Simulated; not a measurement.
# Rb4GeN2: one candidate of a structure search

The task: take a trial cell of Rb4GeN2 to zero force and stress.

Program: an electronic-structure code. Level of theory: DFT PBE, scalar-relativistic, plane waves, PAW. These are calculated values, not measurements.

## Step 1: The structure to begin with

The structure is orthorhombic, space group Cmmm (No. 65). Conventional cell: a = 6.013 Å, b = 10.266 Å, c = 7.843 Å, α = 90.00°, β = 90.00°, γ = 90.00°. Around Rb (site symmetry m2m) lie 1 Ge at 2.67 Å and 2 Rb at 3.01 Å. Rb (site symmetry mm2) is surrounded by 1 Rb at 2.77 Å and 2 N at 2.92 Å. Around Ge (site symmetry mmm) lie 2 Rb at 2.67 Å. N (site symmetry m2m) has 2 Rb at 2.92 Å and 2 N at 3.01 Å as nearest neighbours.

Coordinates:

```
CELL_PARAMETERS angstrom
3.00633 -5.13315 0.00000
3.00633 5.13315 0.00000
0.00000 0.00000 7.84314
ATOMIC_POSITIONS crystal
Rb 0.24000 0.76000 0.50000
Rb 0.76000 0.24000 0.50000
Rb 0.00000 0.00000 0.82315
Rb 0.00000 0.00000 0.17685
Ge 0.50000 0.50000 0.50000
N 0.25070 0.74930 0.00000
N 0.74930 0.25070 0.00000
```

The cell is invented: random cell by space group and Wyckoff sites (Cmmm, No. 65). Lengths come from tabulated atomic sizes and are only a guess.

## Step 2: Probe: one point on a coarse mesh

Input file input.yaml:

```yaml
crystal:
  lattice:
    - [3.00632956, -5.1331546, 0.0]
    - [3.00632956, 5.1331546, 0.0]
    - [0.0, 0.0, 7.84314039]
  atoms:
    - { symbol: Rb, position: [0.23999839, 0.76000161, 0.5] }
    - { symbol: Rb, position: [0.76000161, 0.23999839, 0.5] }
    - { symbol: Rb, position: [0.0, 0.0, 0.82315165] }
    - { symbol: Rb, position: [0.0, 0.0, 0.17684835] }
    - { symbol: Ge, position: [0.5, 0.5, 0.5] }
    - { symbol: "N", position: [0.25069674, 0.74930326, 0.0] }
    - { symbol: "N", position: [0.74930326, 0.25069674, 0.0] }
basis:
  ecutwfc: 420
kpoints:
  mp_grid: { grid: [4, 4, 2] }
hamiltonian:
  xc: pbe
scf:
  occupations: { method: gaussian, width: 0.1 }
  lower_state_search: "off"
output:
  forces: true
  stress: true
  eigenvalues: true
```

The run is started by

```sh
$ dft run input.yaml --threads 1 --pin off --max-ram 2560MiB --backend cpu --events-out ev --progress --plain --runs-dir out
```

The log of the run (excerpt; [...] marks lines left out):

```text
Warning: RAYON_NUM_THREADS=1 ignored (pool sized by the plan → 1); use --threads N
[...]
Pseudopotentials: kind: paw
Pseudopotential: Rb, paw, valence charge 9, recommended cutoff 420 eV (normal), Rb.paw
Pseudopotential: Ge, paw, valence charge 14, recommended cutoff 420 eV (normal), Ge.paw
Pseudopotential: N, paw, valence charge 5, recommended cutoff 420 eV (normal), N.paw
Functional definition: PBE
[...]
Crystal: 7 atoms, lattice volume = 242.070 Å³
Basis set: ecut = 420 eV, 4741 PW (Γ), exchange–correlation on 80×80×108 points (8 copies of the dense FFT grid, shifted against one another)
Bands: 37, of which v1, the nominal top of the filled ones, is band 30 counted from 1 (29 counted from 0)
Symmetry: 8 space group operations
[...]
Free energy (F): -18119.558710 eV
[...]
E sigma→0 (E₀):  -18119.513587 eV
Entropy (-TS):   -0.090247 eV (-12.892 meV/atom)
Fermi energy:    3.921986 eV
[...]
--- Forces (eV/Å), atoms counted from 1 ---
  atom   1  Rb     0.00000000     1.90426417     0.00000000
  atom   2  Rb     0.00000000    -1.90426417     0.00000000
  atom   3  Rb     0.00000000     0.00000000    -1.22799000
  atom   4  Rb     0.00000000     0.00000000     1.22799000
  atom   5  Ge    -0.00000000     0.00000000     0.00000000
  atom   6  N      0.00000000     0.03177928     0.00000000
  atom   7  N      0.00000000    -0.03177928     0.00000000
[...]
--- Stress (GPa, compression-positive) ---
       -0.598817       0.000000       0.000000
        0.000000       6.487161       0.000000
        0.000000       0.000000       1.464563
  P = ⅓ Tr σ = 2.4510 GPa (24.510 kbar)
--- Band table (eV; the first three rows and the last of 14) ---
[...]
```

It took 7.5 s on 1 thread of Arm Neoverse V2, shared host; peak memory 0.46 GiB.

Read-out: pressure 2.5 GPa, largest force 1.90 eV/Å, gap on this mesh none (metal). A guess like this is first relaxed loosely on the coarse mesh.

## Step 3: Rough relaxation on the coarse mesh

input.yaml: that of step 2 with these lines changed.

```diff
@@ -26 +26,6 @@
   eigenvalues: true
+relax:
+  adjacent_minimum: "off"
+  f_tol: 0.04
+  max_steps: 70
+  cell: { stress_tol: 0.4 }
```

The run is started by

```sh
$ dft run input.yaml --threads 1 --pin off --max-ram 2560MiB --backend cpu --events-out ev --progress --plain --runs-dir out
```

The log of the run:

```text
Warning: RAYON_NUM_THREADS=1 ignored (pool sized by the plan → 1); use --threads N
Engine: dft, aarch64-unknown-linux-gnu
Pseudopotentials: kind: paw
Pseudopotential: Rb, paw, valence charge 9, recommended cutoff 420 eV (normal), Rb.paw
Pseudopotential: Ge, paw, valence charge 14, recommended cutoff 420 eV (normal), Ge.paw
Pseudopotential: N, paw, valence charge 5, recommended cutoff 420 eV (normal), N.paw
Functional definition: PBE
  parameter kappa = 0.804
  parameter beta = 0.06672455060314922
  exchange = pbe_x(kappa = kappa, mu = beta*pi^2/3)
  correlation = pbe_c(beta = beta)
Crystal: 7 atoms, lattice volume = 242.070 Å³
Basis set: ecut = 420 eV, 4741 PW (Γ), exchange–correlation on 80×80×108 points (8 copies of the dense FFT grid, shifted against one another)
Bands: 37, of which v1, the nominal top of the filled ones, is band 30 counted from 1 (29 counted from 0)
Symmetry: 8 space group operations
Space group: Cmmm (ITA 65), of the structure as read, at distance tolerance 6.2e-5 Å
k-points: 14 of 32
Non-local potential: Rb, projectors of the file, l = 0: 3, l = 1: 2, l = 2: 2
Non-local potential: Ge, projectors of the file, l = 0: 2, l = 1: 2, l = 2: 3, l = 3: 1
Non-local potential: N, projectors of the file, l = 0: 2, l = 1: 2, l = 2: 1
PAW form: soft (Blöchl's): semilocal exchange-correlation on the pseudo side does not see the compensation charge
PAW one-centre angular grid: Rb, 110 points (default); XC on 64 Gauss nodes
PAW one-centre angular grid: Ge, 590 points (default); XC on 64 Gauss nodes
PAW one-centre angular grid: N, 110 points (default); XC on 64 Gauss nodes
Initial density: superposition of atomic densities (neutral atoms: chi_scale 0, normalization atom), corrected by the library's trained network
Initial wavefunctions: pseudopotential atomic-orbital guess
Functional: x = pbe(κ = 0.804, μ = 0.2195149727645171), c = pbe(β = 0.06672455060314922)
SCF iter   1: F=—  HF=-18119.650717 eV  |F-HF|=—  |Δ(HF+E_count)|=         —  Δρ=1.56e-2  dr2=2.16e0  ethr=1.77e-3  ⟨swp⟩=10.1  Hψ=2692  notcnv=0
preconditioner: auto → LDOS  [metal: Δε(μ)=0.015 eV  Ē_g=10.412 eV  σ=0.100 eV  W_gap=0.08  n_scr=40 (ndim 8)  ℏωp=15.5 eV  f_vac=0.061  D(μ)=17.29/eV (n_scr^D=190)  β→1.0]
SCF iter   2: F=—  HF=-18119.558904 eV  |F-HF|=—  |Δ(HF+E_count)|=   9.18e-2  Δρ=6.53e-3  dr2=6.80e-2  ethr=1.77e-3  ⟨swp⟩=2.9  Hψ=699  notcnv=0  defer=7
SCF iter   3: F=—  HF=-18119.560990 eV  |F-HF|=—  |Δ(HF+E_count)|=   2.09e-3  Δρ=4.33e-3  dr2=5.28e-2  ethr=1.13e-4  ⟨swp⟩=2.0  Hψ=650  notcnv=0  defer=11
SCF iter   4: F=—  HF=-18119.558982 eV  |F-HF|=—  |Δ(HF+E_count)|=   2.01e-3  Δρ=8.44e-4  dr2=4.13e-3  ethr=8.80e-5  ⟨swp⟩=1.0  Hψ=507  notcnv=0  defer=11
SCF iter   5: F=—  HF=-18119.558730 eV  |F-HF|=—  |Δ(HF+E_count)|=   2.52e-4  Δρ=4.17e-4  dr2=1.14e-3  ethr=6.89e-6  ⟨swp⟩=1.6  Hψ=516  notcnv=0  defer=11
SCF iter   6: F=—  HF=-18119.558724 eV  |F-HF|=—  |Δ(HF+E_count)|=   5.39e-6  Δρ=5.15e-4  dr2=4.65e-4  ethr=1.89e-6  ⟨swp⟩=2.0  Hψ=833  notcnv=0  defer=11
SCF iter   7: F=—  HF=-18119.558672 eV  |F-HF|=—  |Δ(HF+E_count)|=   5.29e-5  Δρ=1.34e-4  dr2=1.15e-4  ethr=7.75e-7  ⟨swp⟩=2.0  Hψ=867  notcnv=0  defer=11
SCF iter   8: F=—  HF=-18119.558667 eV  |F-HF|=—  |Δ(HF+E_count)|=   4.31e-6  Δρ=4.27e-5  dr2=9.02e-6  ethr=1.91e-7  ⟨swp⟩=1.1  Hψ=509  notcnv=0  defer=11
SCF iter   9: F=—  HF=-18119.558711 eV  |F-HF|=—  |Δ(HF+E_count)|=   4.33e-5  Δρ=3.57e-5  dr2=3.44e-6  ethr=1.50e-8  ⟨swp⟩=2.0  Hψ=792  notcnv=0  defer=11
SCF iter  10: F=—  HF=-18119.558710 eV  |F-HF|=—  |Δ(HF+E_count)|=   3.70e-7  Δρ=1.63e-5  dr2=1.65e-6  ethr=5.74e-9  ⟨swp⟩=2.0  Hψ=856  notcnv=0  defer=11
SCF iter  11: F=—  HF=-18119.558710 eV  |F-HF|=—  |Δ(HF+E_count)|=   1.68e-7  Δρ=8.18e-6  dr2=3.82e-7  ethr=2.75e-9  ⟨swp⟩=1.0  Hψ=507  notcnv=0  defer=11
SCF iter  12: F=-18119.558710 eV  HF=-18119.558710 eV  |F-HF|=5.88e-8  |Δ(HF+E_count)|=   4.56e-8  Δρ=3.94e-6  dr2=7.38e-8  ethr=1.67e-10  ⟨swp⟩=10.3  Hψ=2059  notcnv=0
SCF 1 converged in 12 iterations: F = -18119.558710 eV  dr2 = 7.38e-8
relax step   1: F+E_penalty+E_count = -18119.55871032 eV  Δ(F+E_penalty+E_count) = +0.000e0 eV  max|allowed force component| = 1.904e0 eV/Å  Δτ_max = 0.0000 Å  P = +2.451 GPa  Ω = 242.070 Å³  (12 SCF iters, dr2 threshold 1.00e-7 eV, accepted)
[... from here on, the SCF cycles and remarks between the steps are left out, and one step in 2 is shown ...]
relax step   2: F+E_penalty+E_count = -18120.39300476 eV  Δ(F+E_penalty+E_count) = -8.343e-1 eV  max|allowed force component| = 8.426e-1 eV/Å  Δτ_max = 0.1949 Å  P = +1.182 GPa  Ω = 246.303 Å³  energy of the carried Pulay correction = -1.962e-3 eV  (11 SCF iters, dr2 threshold 7.00e-7 eV, accepted)
relax step   4: F+E_penalty+E_count = -18120.92980670 eV  Δ(F+E_penalty+E_count) = -1.615e-1 eV  max|allowed force component| = 1.945e-1 eV/Å  Δτ_max = 0.1953 Å  P = +0.363 GPa  Ω = 259.945 Å³  energy of the carried Pulay correction = -8.059e-3 eV  (11 SCF iters, dr2 threshold 7.00e-7 eV, accepted)
relax step   6: F+E_penalty+E_count = -18121.38025108 eV  Δ(F+E_penalty+E_count) = -2.945e-1 eV  max|allowed force component| = 3.048e-1 eV/Å  Δτ_max = 0.1048 Å  P = -0.288 GPa  Ω = 265.057 Å³  energy of the carried Pulay correction = -1.026e-2 eV  (13 SCF iters, dr2 threshold 7.00e-7 eV, accepted)
relax step   8: F+E_penalty+E_count = -18121.90339709 eV  Δ(F+E_penalty+E_count) = -2.182e-1 eV  max|allowed force component| = 9.226e-2 eV/Å  Δτ_max = 0.0393 Å  P = +0.190 GPa  Ω = 250.145 Å³  energy of the carried Pulay correction = -3.713e-3 eV  (13 SCF iters, dr2 threshold 7.00e-7 eV, accepted)
relax step  10: F+E_penalty+E_count = -18122.01596636 eV  Δ(F+E_penalty+E_count) = -6.120e-2 eV  max|allowed force component| = 7.016e-1 eV/Å  Δτ_max = 0.0929 Å  P = -0.184 GPa  Ω = 251.675 Å³  energy of the carried Pulay correction = -4.403e-3 eV  (11 SCF iters, dr2 threshold 7.00e-7 eV, accepted)
relax step  12: F+E_penalty+E_count = -18122.18337636 eV  Δ(F+E_penalty+E_count) = -6.955e-2 eV  max|allowed force component| = 5.978e-1 eV/Å  Δτ_max = 0.0537 Å  P = +0.073 GPa  Ω = 244.627 Å³  energy of the carried Pulay correction = -1.189e-3 eV  (12 SCF iters, dr2 threshold 7.00e-7 eV, accepted)
relax step  14: F+E_penalty+E_count = -18122.28057641 eV  Δ(F+E_penalty+E_count) = -2.703e-2 eV  max|allowed force component| = 7.110e-2 eV/Å  Δτ_max = 0.0335 Å  P = -0.053 GPa  Ω = 237.391 Å³  energy of the carried Pulay correction = +2.209e-3 eV  (13 SCF iters, dr2 threshold 7.00e-7 eV, accepted)
relax step  16: F+E_penalty+E_count = -18122.28391577 eV  Δ(F+E_penalty+E_count) = -9.378e-4 eV  max|allowed force component| = 7.987e-3 eV/Å  Δτ_max = 0.0119 Å  P = +0.002 GPa  Ω = 236.110 Å³  energy of the carried Pulay correction = +2.821e-3 eV  (9 SCF iters, dr2 threshold 1.00e-7 eV, accepted)
relax step  18: F+E_penalty+E_count = -18123.20707155 eV  Δ(F+E_penalty+E_count) = -2.812e-1 eV  max|allowed force component| = 9.427e-2 eV/Å  Δτ_max = 0.0356 Å  P = +1.744 GPa  Ω = 242.597 Å³  energy of the carried Pulay correction = -4.135e-3 eV  (9 SCF iters, dr2 threshold 7.00e-7 eV, accepted)
relax step  20: F+E_penalty+E_count = -18123.64515461 eV  Δ(F+E_penalty+E_count) = -1.608e-1 eV  max|allowed force component| = 1.141e0 eV/Å  Δτ_max = 0.1284 Å  P = +2.291 GPa  Ω = 248.655 Å³  energy of the carried Pulay correction = -9.713e-3 eV  (13 SCF iters, dr2 threshold 7.00e-7 eV, accepted)
relax step  22: F+E_penalty+E_count = -18124.19843983 eV  Δ(F+E_penalty+E_count) = -1.836e-1 eV  max|allowed force component| = 2.181e-1 eV/Å  Δτ_max = 0.0429 Å  P = +1.016 GPa  Ω = 264.117 Å³  energy of the carried Pulay correction = -1.854e-2 eV  (8 SCF iters, dr2 threshold 7.00e-7 eV, accepted)
relax step  24: F+E_penalty+E_count = -18124.35334816 eV  Δ(F+E_penalty+E_count) = -4.572e-2 eV  max|allowed force component| = 2.698e-2 eV/Å  Δτ_max = 0.0168 Å  P = +0.040 GPa  Ω = 280.837 Å³  energy of the carried Pulay correction = -2.715e-2 eV  (8 SCF iters, dr2 threshold 7.00e-7 eV, accepted)
relax step  26: F+E_penalty+E_count = -18124.75819326 eV  Δ(F+E_penalty+E_count) = -1.215e-1 eV  max|allowed force component| = 7.795e-3 eV/Å  Δτ_max = 0.0247 Å  P = +0.839 GPa  Ω = 290.448 Å³  energy of the carried Pulay correction = -4.675e-3 eV  (8 SCF iters, dr2 threshold 7.00e-7 eV, accepted)
relax step  28: F+E_penalty+E_count = -18124.90366808 eV  Δ(F+E_penalty+E_count) = -5.597e-2 eV  max|allowed force component| = 7.598e-3 eV/Å  Δτ_max = 0.0180 Å  P = +0.339 GPa  Ω = 312.713 Å³  energy of the carried Pulay correction = -2.034e-2 eV  (9 SCF iters, dr2 threshold 7.00e-7 eV, accepted)
relax step  30: F+E_penalty+E_count = -18124.93635536 eV  Δ(F+E_penalty+E_count) = -5.041e-3 eV  max|allowed force component| = 2.527e-3 eV/Å  Δτ_max = 0.0129 Å  P = +0.001 GPa  Ω = 329.087 Å³  energy of the carried Pulay correction = -3.509e-2 eV  (7 SCF iters, dr2 threshold 4.70e-7 eV, accepted)
relax step  32: F+E_penalty+E_count = -18125.02394400 eV  Δ(F+E_penalty+E_count) = -1.616e-2 eV  max|allowed force component| = 2.217e-2 eV/Å  Δτ_max = 0.0146 Å  P = +0.097 GPa  Ω = 337.648 Å³  energy of the carried Pulay correction = -3.497e-3 eV  (7 SCF iters, dr2 threshold 6.24e-7 eV, accepted)
relax step  34: F+E_penalty+E_count = -18125.02645917 eV  Δ(F+E_penalty+E_count) = -2.515e-3 eV  max|allowed force component| = 1.074e-2 eV/Å  Δτ_max = 0.0075 Å  P = +0.041 GPa  Ω = 342.085 Å³  energy of the carried Pulay correction = -5.565e-3 eV  (10 SCF iters, accepted)
relax step  36: F+E_penalty+E_count = -18125.03535031 eV  Δ(F+E_penalty+E_count) = -9.659e-3 eV  max|allowed force component| = 1.566e-2 eV/Å  Δτ_max = 0.0000 Å  P = +0.024 GPa  Ω = 345.937 Å³  stress off target by 6.86e-2 GPa  SCF on the basis re-selected at this cell (its energy is not comparable with the rows above)  (7 SCF iters)
[... 1 line left out ...]
SCF converged after 7 iterations
Free energy (F): -18125.035350 eV
Harris-Foulkes:  -18125.035350 eV  (|F-HF|=1.06e-9)
Internal energy: -18125.018907 eV  (E = F + TS)
E sigma→0 (E₀):  -18125.027129 eV
Entropy (-TS):   -0.016443 eV (-2.349 meV/atom)
Fermi energy:    2.880232 eV
--- Per-component energies (eV) ---
  E_band       = -701.168405
  E_kinetic    = 1120.525189
  E_local      = -7970.494683  (includes V_loc(G=0)·N_el)
  E_nonlocal   = 1204.150725
  E_hartree    = 3095.860694
  E_xc         = -711.968446
  E_vxc        = -756.631614  (∫ρ·V_xc dr)
  E_paw        = -12740.310537  (= ΣΔE_a)
  E_vpaw       = -490.442264  (= ΣTr[D̂ρ^β])
  E_aug_tail   = 0.000459  (compensation charges beyond the density's cutoff)
  E_ewald      = -2122.782309
  E_smearing   = -0.016443  (= −TS)
  E_closure    = 0.000000  (closes the sum)
  Σ components = -18125.035350   (vs F -18125.035350, Δ=0.00e0)
--- Forces (eV/Å), atoms counted from 1 ---
  atom   1  Rb     0.00000000    -0.01566145     0.00000000
  atom   2  Rb     0.00000000     0.01566145     0.00000000
  atom   3  Rb     0.00000000     0.00000000     0.00562082
  atom   4  Rb     0.00000000     0.00000000    -0.00562082
  atom   5  Ge     0.00000000     0.00000000     0.00000000
  atom   6  N      0.00000000    -0.00007967     0.00000000
  atom   7  N      0.00000000     0.00007967     0.00000000
  max |Σ_I F_I| component: 1.36e-20 eV/Å
--- Stress (GPa, compression-positive) ---
        0.005828       0.000000       0.000000
        0.000000       0.068606       0.000000
        0.000000       0.000000      -0.003326
  P = ⅓ Tr σ = 0.0237 GPa (0.237 kbar)
--- Band table (eV; the first three rows and the last of 14) ---
[... 4 lines left out ...]
--- Relaxed structure (32 steps of the walk, 31 accepted, 4 SCFs on fresh bases) ---
  F+E_penalty+E_count = -18125.03535031 eV   max|allowed force component| = 1.566e-2 eV/Å   (the final SCF, on the basis selected at the relaxed cell)
  cell:  # Å, volume = 345.9372 Å³
    - [1.6338781051542852, -10.32458551446761, 0.0]
    - [1.6338781051542852, 10.32458551446761, 0.0]
    - [0.0, 0.0, 10.253567412004918]
  atoms:
    - { symbol: Rb, position: [0.14661220634611588, 0.8533877936538841, 0.49999999999999994] }
    - { symbol: Rb, position: [0.853387793653884, 0.14661220634611594, 0.49999999999999994] }
    - { symbol: Rb, position: [2.413892223558373e-19, -2.413892223558378e-19, 0.7932419476690639] }
    - { symbol: Rb, position: [2.413892223558373e-19, -2.413892223558378e-19, 0.20675805233093592] }
    - { symbol: Ge, position: [0.49999999999999994, 0.49999999999999994, 0.49999999999999994] }
    - { symbol: N, position: [0.24999998541193197, 0.7500000145880679, -3.2584134409112294e-20] }
    - { symbol: N, position: [0.7500000145880679, 0.24999998541193197, -3.2584134409112294e-20] }
```

Run time: 5.2 min. Hardware: 1 thread of Arm Neoverse V2, shared host; peak memory 0.74 GiB.

The steps of the relaxation:

```
step  energy from step 1 (eV/cell)  largest force component (eV/Å)  pressure (GPa)  volume (Å³)
   1                        0.0000                          1.9043            2.45       242.07
   2                       -0.8343                          0.8426            1.18       246.30
   3                       -1.2096                          0.1266            0.45       253.29
   4                       -1.3711                          0.1945            0.36       259.94
   5                       -1.5270                          0.3537            0.08       265.49
   6                       -1.8215                          0.3048           -0.29       265.06
   7                       -2.1265                          0.2701           -0.31       259.54
   8                       -2.3447                          0.0923            0.19       250.14
   9                       -2.3961                          0.4693            0.91       244.82
  10                       -2.4573                          0.7016           -0.18       251.68
  11                       -2.5551                          0.1760           -0.29       252.01
  12                       -2.6247                          0.5978            0.07       244.63
  13                       -2.6948                          0.2516            0.01       241.36
  14                       -2.7219                          0.0711           -0.05       237.39
  15                       -2.7243                          0.0400            0.06       236.13
  16                       -2.7252                          0.0080            0.00       236.11
  17                       -3.3672                          0.0115            2.23       236.11
  18                       -3.6484                          0.0943            1.74       242.60
  19                       -3.9256                          0.6435            1.68       245.10
  20                       -4.0864                          1.1409            2.29       248.66
  21                       -4.4562                          0.1826            1.41       255.24
  22                       -4.6397                          0.2181            1.02       264.12
  23                       -4.7489                          0.1015            0.37       274.77
  24                       -4.7946                          0.0270            0.04       280.84
  25                       -5.0780                          0.0266            0.99       280.84
  26                       -5.1995                          0.0078            0.84       290.45
  27                       -5.2890                          0.0112            0.62       301.32
  28                       -5.3450                          0.0076            0.34       312.71
  29                       -5.3726                          0.0138            0.15       322.31
  30                       -5.3776                          0.0025            0.00       329.09
  31                       -5.4491                          0.0028            0.18       329.09
  32                       -5.4652                          0.0222            0.10       337.65
  33                       -5.4568                          0.1509           -0.05       345.98
  34                       -5.4677                          0.0107            0.04       342.08
  35                       -5.4670                          0.0156            0.01       345.94
  36                       -5.4766                          0.0157            0.02       345.94
```

Step 1 is the start. Steps 17, 25, 31, 36 each repeat the geometry before them on a plane-wave basis chosen anew, so the energy can jump there without any move. Step 33 was tried and not accepted.

Lengths and angles in the start's conventional setting:

|  | before | after | change |
| --- | --- | --- | --- |
| a (Å) | 6.013 | 3.268 | -45.7 % |
| b (Å) | 10.266 | 20.649 | +101.1 % |
| c (Å) | 7.843 | 10.254 | +30.7 % |
| volume (Å³/atom) | 34.58 | 49.42 | +42.9 % |
| shortest distance (Å) | 2.669 | 1.634 | -38.8 % |
| space group (0.01 Å) | Cmmm | Cmmm | same |

Forces and stress were held to the start's 8 operations: a distortion of lower symmetry was not tested.

[end of part 1 of 4]
